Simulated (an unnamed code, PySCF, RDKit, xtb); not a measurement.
# C4H11GeN: ranking a sample of isomers

Which of a sample of isomers of C4H11GeN is the most stable in the gas at 298.15 K, and what are its properties? The sample is small against all isomers, and the most stable one of this formula need not be in it.

Plan: many cheap relaxations first (GFN2-xTB), then density-functional screening, relaxation at B3LYP/def2-SVP, vibrations (at GFN2-xTB) and a final energy. The numbers are computed, not measured.

### Step 1. Candidates

Isomers were taken from a list of plausible structures; this is a sample, not all of them. That gives 14 candidates.

```csv
label,SMILES,spin
c291,C[NH][GeH]1[CH2]C[CH2]1,singlet
c326,[CH3][Ge@H]([NH2])[CH]1CC1,singlet
c333,CN1C[CH2][GeH2][CH2]1,singlet
c362,C=CC[CH2][GeH2][NH2],singlet
c436,C=C[CH2][GeH2][NH]C,singlet
c472,[GeH3][NH]C1CCC1,singlet
c488,C=[CH][GeH2][N](C)C,singlet
c556,[GeH3][N]1CCCC1,singlet
c608,C=C[N](C)[GeH2][CH3],singlet
c717,C/C=[N]/[GeH2][CH2]C,singlet
c754,[GeH3][C@@H]1CCNC1,singlet
c788,C=CC[N](C)[GeH3],singlet
c964,C=[C](C)[GeH2][NH]C,singlet
c971,C=C[CH2][Ge@H]([CH3])[NH2],singlet
```

Candidates are built by distance geometry, with a force field where one applies, in up to four conformers (letters a to d).

### Step 2. Search with GFN2-xTB

All 44 starts are relaxed the same way. One of them, c326a (taken from a list of plausible isomers, embedded by distance geometry and UFF), in full:

The input, start.xyz:

```xyz
17
c326a
C      1.297480     0.890907    -0.603813
C     -0.400941     1.722108     1.924287
C      0.139756     1.014992     3.112758
C     -1.316409     1.243871     2.963988
Ge    -0.391022     0.703604     0.286431
N     -1.738996     1.349207    -0.848787
H      2.085730     0.467469     0.064757
H      1.293289     0.289464    -1.564870
H      1.509872     1.917295    -0.823058
H     -0.708289    -0.808374     0.594129
H     -2.659644     1.320635    -0.323278
H     -1.558268     2.320647    -0.969186
H     -0.227260     2.783166     1.920046
H      0.473707    -0.053102     2.938807
H      0.650011     1.656859     3.878696
H     -1.740743     2.054175     3.676275
H     -1.908974     0.310165     2.702667
```

Run with:

```
$ xtb start.xyz --gfn 2 --opt
```

The program printed (excerpt; [...] marks lines left out):

```text
* xtb version 6.7.1
[...]
          :  # basis functions                  41          :
[...]
          :  # electrons                        36          :
[...]
          :  Hamiltonian                  GFN2-xTB          :
[...]
          :  net charge                          0          :
          :  unpaired electrons                  0          :
[...]
   *** convergence criteria satisfied after 13 iterations ***
[...]
   *** GEOMETRY OPTIMIZATION CONVERGED AFTER 14 ITERATIONS ***
[...]
   *** convergence criteria satisfied after 3 iterations ***
[...]
         ::                     SUMMARY                     ::
         :::::::::::::::::::::::::::::::::::::::::::::::::::::
         :: total energy             -18.979839353671 Eh    ::
         :: gradient norm              0.000565927290 Eh/a0 ::
         :: HOMO-LUMO gap              7.750035736634 eV    ::
         ::.................................................::
         :: SCC energy               -19.234649118022 Eh    ::
         :: -> isotropic ES            0.012348523948 Eh    ::
         :: -> anisotropic ES          0.004650284638 Eh    ::
         :: -> anisotropic XC          0.011426350888 Eh    ::
         :: -> dispersion             -0.010225703716 Eh    ::
         :: repulsion energy           0.254809764351 Eh    ::
         :: add. restraining           0.000000000000 Eh    ::
         :: total charge              -0.000000000000 e     ::
         :::::::::::::::::::::::::::::::::::::::::::::::::::::
[...]
        18        2.0000           -0.3731542             -10.1540 (HOMO)
        19                         -0.0883456              -2.4040 (LUMO)
[...]
          | TOTAL ENERGY              -18.979839353671 Eh   |
          | GRADIENT NORM               0.000565927290 Eh/α |
          | HOMO-LUMO GAP               7.750035736634 eV   |
           -------------------------------------------------
[...]
```

### Step 3. The minima found

44 of the 44 relaxations converged; 4 ended on a minimum already found. 40 distinct structures remain, the lowest 22 here:

```csv
label,start,SMILES after,spin,energy (kcal/mol)
c556b,drawn,[GeH3][N]1CCCC1,singlet,0.0
c556a,drawn,[GeH3][N]1CCCC1,singlet,0.8
c472b,drawn,[GeH3][NH]C1CCC1,singlet,12.5
c754a,drawn,[GeH3][C@@H]1CCNC1,singlet,13.5
c754b,drawn,[GeH3][C@@H]1CCNC1,singlet,13.5
c472c,drawn,[GeH3][NH]C1CCC1,singlet,13.6
c472a,drawn,[GeH3][NH]C1CCC1,singlet,14.3
c333a,drawn,CN1C[CH2][GeH2][CH2]1,singlet,17.0
c717b,drawn,C/C=[N]/[GeH2][CH2]C,singlet,23.8
c717a,drawn,C/C=[N]/[GeH2][CH2]C,singlet,23.8
c608a,drawn,C=C[N](C)[GeH2][CH3],singlet,23.9
c608b,drawn,C=C[N](C)[GeH2][CH3],singlet,24.8
c608c,drawn,C=C[N](C)[GeH2][CH3],singlet,25.2
c326a,drawn,[CH3][Ge@H]([NH2])[CH]1CC1,singlet,28.9
c788c,drawn,C=CC[N](C)[GeH3],singlet,29.2
c326d,drawn,[CH3][Ge@H]([NH2])[CH]1CC1,singlet,29.2
c326b,drawn,[CH3][Ge@H]([NH2])[CH]1CC1,singlet,29.6
c326c,drawn,[CH3][Ge@H]([NH2])[CH]1CC1,singlet,29.6
c788d,drawn,C=CC[N](C)[GeH3],singlet,29.7
c788b,drawn,C=CC[N](C)[GeH3],singlet,30.3
c788a,drawn,C=CC[N](C)[GeH3],singlet,31.5
c291d,drawn,C[NH][GeH]1[CH2]C[CH2]1,singlet,31.8
```

### Step 4. Second filter: single points

A choice of the minima (the low ones first, few conformers of a pattern, up to a cap) and the lowest that fell apart get a single point at r2SCAN-D4/def2-SVP on the tight-binding geometry, and one at HF/STO-3G for comparison. The lowest singlets are also tried as triplets at the same geometry (label ending in t). Within 30 kcal/mol but not screened, among others: c472a, c608c, c326b, c326c. The first, c556b:

The input, input.yaml:

```yaml
crystal:
  periodic: [false, false, false]
  atoms:
    - {symbol: C, position_ang: [-1.221784, 0.307597, 1.156095]}
    - {symbol: C, position_ang: [-1.463076, 1.257159, -0.028899]}
    - {symbol: C, position_ang: [-0.363080, 0.874557, -1.035757]}
    - {symbol: C, position_ang: [0.398691, -0.262096, -0.332393]}
    - {symbol: Ge, position_ang: [-1.537341, -2.288850, 0.070762]}
    - {symbol: "N", position_ang: [-0.546755, -0.849484, 0.597462]}
    - {symbol: H, position_ang: [-2.299371, -2.704894, 1.286119]}
    - {symbol: H, position_ang: [-0.540765, -3.323167, -0.338042]}
    - {symbol: H, position_ang: [-2.521731, -2.103212, -1.064013]}
    - {symbol: H, position_ang: [-2.140209, 0.018452, 1.667606]}
    - {symbol: H, position_ang: [-0.551649, 0.782123, 1.883297]}
    - {symbol: H, position_ang: [-2.452175, 1.081384, -0.453798]}
    - {symbol: H, position_ang: [-1.401234, 2.300415, 0.275830]}
    - {symbol: H, position_ang: [0.293600, 1.710719, -1.269353]}
    - {symbol: H, position_ang: [-0.801337, 0.512169, -1.966662]}
    - {symbol: H, position_ang: [0.786569, -1.009545, -1.025043]}
    - {symbol: H, position_ang: [1.238664, 0.151256, 0.239635]}
basis:
  gaussian:
    orbitals: def2-SVP
magnetization:
  spin_polarized: false
  initial_magnetization: 0
hamiltonian:
  xc: {name: r2SCAN}
  dispersion: d4
scf:
  lower_state_search: "off"
```

Run with:

```
$ dft run input.yaml --threads 4 --pin off --max-ram 7830MiB --events-out events.jsonl --progress --plain --runs-dir runs
```

The program printed (excerpt; [...] marks lines left out):

```text
Warning: RAYON_NUM_THREADS=4 ignored (pool sized by the plan → 4); use --threads N
Functional definition: r2SCAN
  name "r2SCAN"
[...]
1793 factors; their error is unknown
[...]
mean field -62320.20590342 eV, -2290.2253247981 hartree, gradient 6.6e-6 eV, S^2 0.000000; 0 other end points of the search recorded, 0 dependent functions left out
reference -62320.20591552 eV, -2290.2253252425 hartree; 37, 37 occupied and 120, 120 virtual orbitals, 1793 factors
Total energy: -62320.31630259 eV, -2290.2293818927 hartree
Checks for a lower state left out: stability, starts, cluster_reference, orbital_swaps, neighbouring_geometries, increment
```

Wall time 2.4 s (4 threads of Arm Neoverse V2, shared host); peak memory 0.23 GiB.

Relative energies in kcal/mol, each column from its lowest structure that stays in one piece:

```csv
label,SMILES,spin,GFN2-xTB,HF/STO-3G,r2SCAN-D4/def2-SVP
c326a,[CH3][Ge@H]([NH2])[CH]1CC1,singlet,28.9,26.6,0.0
c326d,[CH3][Ge@H]([NH2])[CH]1CC1,singlet,29.2,26.7,0.3
c556a,[GeH3][N]1CCCC1,singlet,0.8,0.0,0.3
c556b,[GeH3][N]1CCCC1,singlet,0.0,2.7,1.5
c717b,C/C=[N]/[GeH2][CH2]C,singlet,23.8,27.6,1.8
c717a,C/C=[N]/[GeH2][CH2]C,singlet,23.8,28.0,3.3
c608a,C=C[N](C)[GeH2][CH3],singlet,23.9,35.8,3.7
c333a,CN1C[CH2][GeH2][CH2]1,singlet,17.0,12.6,5.2
c754a,[GeH3][C@@H]1CCNC1,singlet,13.5,9.7,5.5
c608b,C=C[N](C)[GeH2][CH3],singlet,24.8,36.7,5.9
c754b,[GeH3][C@@H]1CCNC1,singlet,13.5,12.2,6.1
c472b,[GeH3][NH]C1CCC1,singlet,12.5,21.2,14.5
c472c,[GeH3][NH]C1CCC1,singlet,13.6,24.6,17.1
c788c,C=CC[N](C)[GeH3],singlet,29.2,50.7,21.7
c788d,C=CC[N](C)[GeH3],singlet,29.7,51.2,22.9
c556at,[GeH3][N]1CCCC1,triplet,–,–,121.0
c326at,[CH3][Ge@H]([NH2])[CH]1CC1,triplet,–,–,137.2
```

Measured from c326a, GFN2-xTB misplaces c472c by 32 kcal/mol against r2SCAN-D4/def2-SVP, so minima dropped on its energies alone could hide the lowest isomer.

### Step 5. Relaxing the best candidates

6 candidates are relaxed at B3LYP/def2-SVP (chosen among the lowest in one piece, one conformer a pattern). The first, c326a:

The input, input.yaml:

```yaml
crystal:
  periodic: [false, false, false]
  atoms:
    - {symbol: C, position_ang: [1.305578, 0.919454, -0.679072]}
    - {symbol: C, position_ang: [-0.384045, 1.690556, 2.023939]}
    - {symbol: C, position_ang: [0.128897, 0.970672, 3.235641]}
    - {symbol: C, position_ang: [-1.326417, 1.265484, 3.111246]}
    - {symbol: Ge, position_ang: [-0.406711, 0.747627, 0.284370]}
    - {symbol: N, position_ang: [-1.709739, 1.283867, -0.875471]}
    - {symbol: H, position_ang: [2.122759, 0.502085, -0.098601]}
    - {symbol: H, position_ang: [1.256694, 0.397539, -1.629845]}
    - {symbol: H, position_ang: [1.531158, 1.964332, -0.875557]}
    - {symbol: H, position_ang: [-0.757455, -0.697049, 0.571107]}
    - {symbol: H, position_ang: [-2.652592, 1.290360, -0.512568]}
    - {symbol: H, position_ang: [-1.551637, 2.166309, -1.342015]}
    - {symbol: H, position_ang: [-0.164768, 2.751951, 1.981199]}
    - {symbol: H, position_ang: [0.446638, -0.055870, 3.118143]}
    - {symbol: H, position_ang: [0.710269, 1.525403, 3.957427]}
    - {symbol: H, position_ang: [-1.757394, 2.023727, 3.749216]}
    - {symbol: H, position_ang: [-1.991936, 0.436642, 2.910688]}
basis:
  gaussian: {orbitals: def2-SVP}
hamiltonian: {xc: {name: B3LYP}}
scf: {lower_state_search: off}
relax: {f_tol: 0.006}
```

Run with:

```
$ dft run input.yaml --threads 4 --pin off --max-ram 7830MiB --events-out events.jsonl --progress --plain --runs-dir runs
```

The program printed (excerpt; [...] marks lines left out):

```text
Warning: RAYON_NUM_THREADS=4 ignored (pool sized by the plan → 4); use --threads N
[...]
Functional definition: B3LYP
  name "B3LYP"
[...]
1759 factors; integrals over basis functions are off by at most 3.8e-4 eV
[...]
mean field -62325.29053697 eV, -2290.4121816343 hartree, gradient 3.9e-6 eV, S^2 0.000000; 0 other end points of the search recorded, 0 dependent functions left out
[...]
Atom 13 at     0.451510    -0.086957     3.149421 Å, force     0.000314    -0.000063    -0.000311 eV/Å
Atom 14 at     0.733631     1.540801     3.943203 Å, force     0.000177    -0.000480     0.000489 eV/Å
Atom 15 at    -1.742717     2.063101     3.738069 Å, force    -0.000637     0.000511    -0.000401 eV/Å
Atom 16 at    -2.016890     0.433927     2.944003 Å, force    -0.000335    -0.000138     0.000142 eV/Å
Dipole moment:     0.006500     0.277020     0.135011 e Å
Checks for a lower state left out: stability, starts, cluster_reference, orbital_swaps, neighbouring_geometries, increment
```

It took 18 s on 4 threads of Arm Neoverse V2, shared host; peak memory 0.45 GiB.

Energy change by step (eV): 0.0000, -0.0664, -0.0735, -0.0747, -0.0752, -0.0753, -0.0753.

After the run. Some bond lengths: C2–C3 1.517 Å, C2–C4 1.515 Å, C3–C4 1.502 Å, C1–Ge5 1.964 Å, C2–Ge5 1.963 Å, Ge5–N6 1.857 Å, C1–H7 1.101 Å, C1–H8 1.100 Å, C1–H9 1.102 Å, Ge5–H10 1.550 Å, N6–H11 1.019 Å, N6–H12 1.019 Å, C2–H13 1.097 Å, C3–H14 1.096 Å, C3–H15 1.094 Å, C4–H16 1.095 Å. Some angles: C2–C3–C4 60.3°, C3–C2–C4 59.4°, C3–C2–Ge5 120.3°, C4–C2–Ge5 120.9°, C2–C4–C3 60.4°, C1–Ge5–C2 110.8°, C1–Ge5–N6 106.4°, C2–Ge5–N6 115.2°, C2–C3–H14 118.6°, C2–C3–H15 118.1°.

### Step 6. After refinement

```csv
label,spin,r2SCAN-D4/def2-SVP (kcal/mol),"B3LYP/def2-SVP, relaxed (kcal/mol)",time
c717b,singlet,1.8,0.0,33 s
c556a,singlet,0.3,2.8,24 s
c608a,singlet,3.7,4.4,36 s
c326a,singlet,0.0,4.4,18 s
c754a,singlet,5.5,9.3,26 s
c333a,singlet,5.2,10.5,20 s
```

c717b: Bond lengths: C1–C2 1.504 Å, C3–C4 1.532 Å, C3–Ge5 1.970 Å, C2–N6 1.269 Å, Ge5–N6 1.871 Å, C1–H7 1.104 Å, C1–H8 1.099 Å, C1–H9 1.104 Å, C2–H10 1.117 Å, Ge5–H11 1.545 Å, Ge5–H12 1.558 Å, C3–H13 1.103 Å, C3–H14 1.104 Å, C4–H15 1.103 Å, C4–H16 1.103 Å, C4–H17 1.102 Å. Some angles: C1–C2–N6 123.0°, C4–C3–Ge5 114.2°, C3–Ge5–N6 107.7°, C2–N6–Ge5 122.0°, C1–C2–H10 114.1°, N6–C2–H10 122.9°, C2–C1–H7 110.3°, C2–C1–H8 110.4°, C2–C1–H9 110.3°, C3–C4–H15 111.7°.

c556a: Some bond lengths: C1–C2 1.545 Å, C2–C3 1.554 Å, C3–C4 1.546 Å, C1–N6 1.458 Å, C4–N6 1.458 Å, Ge5–N6 1.846 Å, Ge5–H7 1.556 Å, Ge5–H8 1.541 Å, Ge5–H9 1.541 Å, C1–H10 1.114 Å, C1–H11 1.102 Å, C2–H12 1.100 Å, C2–H13 1.101 Å, C3–H14 1.101 Å, C3–H15 1.100 Å, C4–H16 1.114 Å. Some angles: C1–C2–C3 104.6°, C2–C1–N6 103.6°, C2–C3–C4 104.6°, C3–C4–N6 103.6°, C1–N6–C4 106.1°, C1–N6–Ge5 122.0°, C4–N6–Ge5 122.0°, C1–C2–H12 110.3°, C1–C2–H13 111.5°, C3–C2–H12 110.5°.

c608a: Bond lengths: C1–C2 1.349 Å, C4–Ge5 1.966 Å, C2–N6 1.385 Å, C3–N6 1.450 Å, Ge5–N6 1.868 Å, C1–H7 1.091 Å, C1–H8 1.091 Å, C2–H9 1.097 Å, C3–H10 1.106 Å, C3–H11 1.108 Å, C3–H12 1.100 Å, Ge5–H13 1.543 Å, Ge5–H14 1.545 Å, C4–H15 1.100 Å, C4–H16 1.100 Å, C4–H17 1.101 Å. Some angles: C1–C2–N6 127.7°, C4–Ge5–N6 112.0°, C2–N6–C3 117.8°, C2–N6–Ge5 121.2°, C3–N6–Ge5 120.4°, C1–C2–H9 118.6°, N6–C2–H9 113.7°, C2–C1–H7 123.3°, C2–C1–H8 119.3°, C4–Ge5–H13 110.9°.

c326a: Some bond lengths: C2–C3 1.517 Å, C2–C4 1.515 Å, C3–C4 1.502 Å, C1–Ge5 1.964 Å, C2–Ge5 1.963 Å, Ge5–N6 1.857 Å, C1–H7 1.101 Å, C1–H8 1.100 Å, C1–H9 1.102 Å, Ge5–H10 1.550 Å, N6–H11 1.019 Å, N6–H12 1.019 Å, C2–H13 1.097 Å, C3–H14 1.096 Å, C3–H15 1.094 Å, C4–H16 1.095 Å. Some angles: C2–C3–C4 60.3°, C3–C2–C4 59.4°, C3–C2–Ge5 120.3°, C4–C2–Ge5 120.9°, C2–C4–C3 60.4°, C1–Ge5–C2 110.8°, C1–Ge5–N6 106.4°, C2–Ge5–N6 115.2°, C2–C3–H14 118.6°, C2–C3–H15 118.1°.

### Step 7. Are they minima? Harmonic frequencies

The lowest few in one piece go on as finalists (c333a drops out). In this search the thermal terms come from GFN2-xTB at its own nearest minimum. The first, c717b:

The input, start.xyz:

```xyz
17
c717b
C      2.043647    -2.971015    -0.352575
C      1.010285    -1.975246    -0.804141
C     -2.261869     0.048140     0.598509
C     -1.263963     0.808526     1.477567
Ge    -1.464858    -0.766871    -1.008197
N     -0.203975    -2.027080    -0.440269
H      2.869887    -2.456868     0.169349
H      1.591381    -3.716378     0.316522
H      2.491335    -3.479634    -1.224532
H      1.405472    -1.187236    -1.490136
H     -2.532951    -1.536247    -1.816224
H     -0.781058     0.304432    -1.910036
H     -2.738330    -0.769960     1.164128
H     -3.077250     0.710972     0.261353
H     -0.793421     1.644009     0.932782
H     -1.754246     1.234750     2.368832
H     -0.455423     0.148725     1.831420
```

Run with:

```
$ xtb start.xyz --gfn 2 --ohess tight
```

The program printed (excerpt; [...] marks lines left out):

```text
[...]
         ::                     SUMMARY                     ::
         :::::::::::::::::::::::::::::::::::::::::::::::::::::
         :: total energy             -18.987937123136 Eh    ::
         :: gradient norm              0.000070518666 Eh/a0 ::
         :: HOMO-LUMO gap              3.239684448871 eV    ::
         ::.................................................::
         :: SCC energy               -19.242864208789 Eh    ::
         :: -> isotropic ES            0.008892496871 Eh    ::
         :: -> anisotropic ES          0.005022938555 Eh    ::
         :: -> anisotropic XC          0.015310292712 Eh    ::
         :: -> dispersion             -0.010021666775 Eh    ::
         :: repulsion energy           0.254927085652 Eh    ::
         :: add. restraining           0.000000000000 Eh    ::
         :: total charge               0.000000000000 e     ::
         :::::::::::::::::::::::::::::::::::::::::::::::::::::
[...]
          | TOTAL ENERGY              -18.987937123156 Eh   |
          | TOTAL ENTHALPY            -18.841998625043 Eh   |
          | TOTAL FREE ENERGY         -18.888173170527 Eh   |
          | GRADIENT NORM               0.000070635702 Eh/α |
[...]
```

### Step 8. Zero-point energy and free-energy terms

As xtb prints them, at 298.15 K, with its own treatment of low modes:

```csv
label,SMILES,spin,lowest mode (cm⁻¹),zero-point (kcal/mol),G − E (kcal/mol)
c717b,C/C=[N]/[GeH2][CH2]C,singlet,42,84.8,62.6
c556a,[GeH3][N]1CCCC1,singlet,48,86.7,65.9
c608a,C=C[N](C)[GeH2][CH3],singlet,35,84.7,63.0
c326a,[CH3][Ge@H]([NH2])[CH]1CC1,singlet,36,86.6,64.9
c754a,[GeH3][C@@H]1CCNC1,singlet,38,87.2,66.6
```

### Step 9. Last filter: a higher level

Each finalist gets a single point at CCSD(T)/def2-SVP + MP2/def2-TZVPP - MP2/def2-SVP.

c717b, CCSD(T)/def2-SVP:

The input, input.yaml:

```yaml
crystal:
  periodic: [false, false, false]
  atoms:
    - symbol: C
      position_ang: [2.043647, -2.971015, -0.352575]
    - symbol: C
      position_ang: [1.010285, -1.975246, -0.804141]
    - symbol: C
      position_ang: [-2.261869, 0.048140, 0.598509]
    - symbol: C
      position_ang: [-1.263963, 0.808526, 1.477567]
    - symbol: Ge
      position_ang: [-1.464858, -0.766871, -1.008197]
    - symbol: "N"
      position_ang: [-0.203975, -2.027080, -0.440269]
    - symbol: H
      position_ang: [2.869887, -2.456868, 0.169349]
    - symbol: H
      position_ang: [1.591381, -3.716378, 0.316522]
    - symbol: H
      position_ang: [2.491335, -3.479634, -1.224532]
    - symbol: H
      position_ang: [1.405472, -1.187236, -1.490136]
    - symbol: H
      position_ang: [-2.532951, -1.536247, -1.816224]
    - symbol: H
      position_ang: [-0.781058, 0.304432, -1.910036]
    - symbol: H
      position_ang: [-2.738330, -0.769960, 1.164128]
    - symbol: H
      position_ang: [-3.077250, 0.710972, 0.261353]
    - symbol: H
      position_ang: [-0.793421, 1.644009, 0.932782]
    - symbol: H
      position_ang: [-1.754246, 1.234750, 2.368832]
    - symbol: H
      position_ang: [-0.455423, 0.148725, 1.831420]
basis:
  gaussian:
    orbitals: def2-SVP
correlation:
  method: ccsd_t
  frozen_orbitals: {Ge: 9, H: 0, "N": 1, C: 1}
```

Run with:

```
$ dft run input.yaml --threads 4 --pin off --max-ram 7830MiB --events-out events.jsonl --progress --plain --runs-dir runs
```

The program printed (excerpt; [...] marks lines left out):

```text
Warning: RAYON_NUM_THREADS=4 ignored (pool sized by the plan → 4); use --threads N
Functional definition: HF
  name "HF"
[...]
1613 factors; integrals over basis functions are off by at most 1.1e-3 eV
[...]
mean field -62239.60025852 eV, -2287.2631219845 hartree, gradient 2.6e-6 eV, S^2 0.000000; 0 other end points of the search recorded, 0 dependent functions left out
14 core orbitals not correlated: weight in the atoms' cores, before any rotation towards them, 1.000 or more for the frozen orbitals, at most 0.000 for the correlated occupied ones
reference -62239.60025852 eV, -2287.2631219845 hartree; 23, 23 occupied and 120, 120 virtual orbitals, 1613 factors
second order -26.21155413 eV of doubles, -0.00000000 eV of singles
cycle   1  -26.95901403 eV  change   -7.5e-1 eV  update   1.2e-1
[...]
cycle   9  -27.92181814 eV  change    1.8e-5 eV  update   2.7e-5
perturbative correction -0.91017437 eV, -0.0334482910 hartree
Total energy: -62268.43225103 eV, -2288.3226781660 hartree
```

Run time: 45 s. Hardware: 4 threads of Arm Neoverse V2, shared host; peak memory 1.6 GiB.

### Step 10. c717b at MP2/def2-TZVPP

The input, input.yaml:

```yaml
basis:
  gaussian:
    orbitals: def2-TZVPP
crystal:
  periodic: [false, false, false]
  atoms:
    - {symbol: C, position_ang: [2.043647, -2.971015, -0.352575]}
    - {symbol: C, position_ang: [1.010285, -1.975246, -0.804141]}
    - {symbol: C, position_ang: [-2.261869, 0.048140, 0.598509]}
    - {symbol: C, position_ang: [-1.263963, 0.808526, 1.477567]}
    - {symbol: Ge, position_ang: [-1.464858, -0.766871, -1.008197]}
    - {symbol: "N", position_ang: [-0.203975, -2.027080, -0.440269]}
    - {symbol: H, position_ang: [2.869887, -2.456868, 0.169349]}
    - {symbol: H, position_ang: [1.591381, -3.716378, 0.316522]}
    - {symbol: H, position_ang: [2.491335, -3.479634, -1.224532]}
    - {symbol: H, position_ang: [1.405472, -1.187236, -1.490136]}
    - {symbol: H, position_ang: [-2.532951, -1.536247, -1.816224]}
    - {symbol: H, position_ang: [-0.781058, 0.304432, -1.910036]}
    - {symbol: H, position_ang: [-2.738330, -0.769960, 1.164128]}
    - {symbol: H, position_ang: [-3.077250, 0.710972, 0.261353]}
    - {symbol: H, position_ang: [-0.793421, 1.644009, 0.932782]}
    - {symbol: H, position_ang: [-1.754246, 1.234750, 2.368832]}
    - {symbol: H, position_ang: [-0.455423, 0.148725, 1.831420]}
correlation:
  method: mp2
  frozen_orbitals: {Ge: 9, H: 0, "N": 1, C: 1}
```

Run with:

```
$ dft run input.yaml --threads 4 --pin off --max-ram 7830MiB --events-out events.jsonl --progress --plain --runs-dir runs
```

The program printed (excerpt; [...] marks lines left out):

```text
Warning: RAYON_NUM_THREADS=4 ignored (pool sized by the plan → 4); use --threads N
[... 2 set-up lines as earlier in the session ...]
[...]
2105 factors; integrals over basis functions are off by at most 9.1e-4 eV
[...]
mean field -62253.27043487 eV, -2287.7654916992 hartree, gradient 1.7e-6 eV, S^2 0.000000; 0 other end points of the search recorded, 0 dependent functions left out
14 core orbitals not correlated: weight in the atoms' cores, before any rotation towards them, 1.000 or more for the frozen orbitals, at most 0.000 for the correlated occupied ones
reference -62253.27043487 eV, -2287.7654916992 hartree; 23, 23 occupied and 320, 320 virtual orbitals, 2105 factors
second order -31.37190245 eV of doubles, -0.00000000 eV of singles
Total energy: -62284.64233732 eV, -2288.9183878497 hartree
```

Run time: 9.6 s. Hardware: 4 threads of Arm Neoverse V2, shared host; peak memory 1.3 GiB.

(Continued in part 2 of 2.)
